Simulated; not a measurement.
# VRu: the cost of one run

Program: an electronic-structure code. Level of theory: DFT PBEsol, scalar-relativistic, plane waves, PAW. These are calculated values, not measurements.

1 further run of the same task is left out (set aside as unsound or not needed).

## 1. The starting structure

Symmetry: P4/mmm, No. 123, tetragonal system. The conventional cell has a = 3.023 Å, b = 3.023 Å, c = 3.387 Å, α = 90.00°, β = 90.00°, γ = 90.00°. Around Ta (site symmetry 4/mmm) lie 8 Ru at 2.73 Å and 4 Ta at 3.02 Å. Around Ru (site symmetry 4/mmm) lie 8 Ta at 2.73 Å and 4 Ru at 3.02 Å.

As a file:

```
Ta Ru
1.0
     3.02346    0.00000    0.00000
     0.00000    3.02346    0.00000
     0.00000    0.00000    3.38723
Ta Ru
1 1
Cartesian
  1.5117 1.5117 1.6936
  0.0000 0.0000 0.0000
```

It is the result of an earlier relaxation at this level (volume 15.48 Å³/atom; gap on the mesh: none (metal)).

## 2. Swap Ta → V

VRu starts from the relaxed positions of TaRu, with all lengths scaled by 0.963, a guess from tabulated radii. Atoms that may carry a moment start with parallel spins.

## 3. Quick check of gap, pressure and forces (VRu)

Input file input.yaml:

```yaml
crystal:
  lattice:
    - [2.9105777505, 0.0, 0.0]
    - [0.0, 2.9105777505, 0.0]
    - [0.0, 0.0, 3.2607692546]
  atoms:
    - { symbol: V, position: [0.5, 0.5, 0.5], spin: 2.0 }
    - { symbol: Ru, position: [0.0, 0.0, 0.0] }
basis:
  ecutwfc: 420
kpoints:
  mp_grid: { grid: [6, 6, 6] }
hamiltonian:
  xc: pbesol
scf:
  occupations: { method: gaussian, width: 0.1 }
  lower_state_search: "off"
output:
  forces: true
  stress: true
  eigenvalues: true
  populations: true
magnetization:
  spin_polarized: true
```

On the command line:

```console
dft run input.yaml --threads 1 --pin off --max-ram 2560MiB --backend cpu --events-out ev --progress --plain --runs-dir out
```

Q: Estimate wall time and peak memory on 1 thread of Intel Xeon Platinum 8259CL at 2.50GHz (Skylake/Cascade Lake), shared host.

About 7.7 s, with a peak of 0.38 GiB.
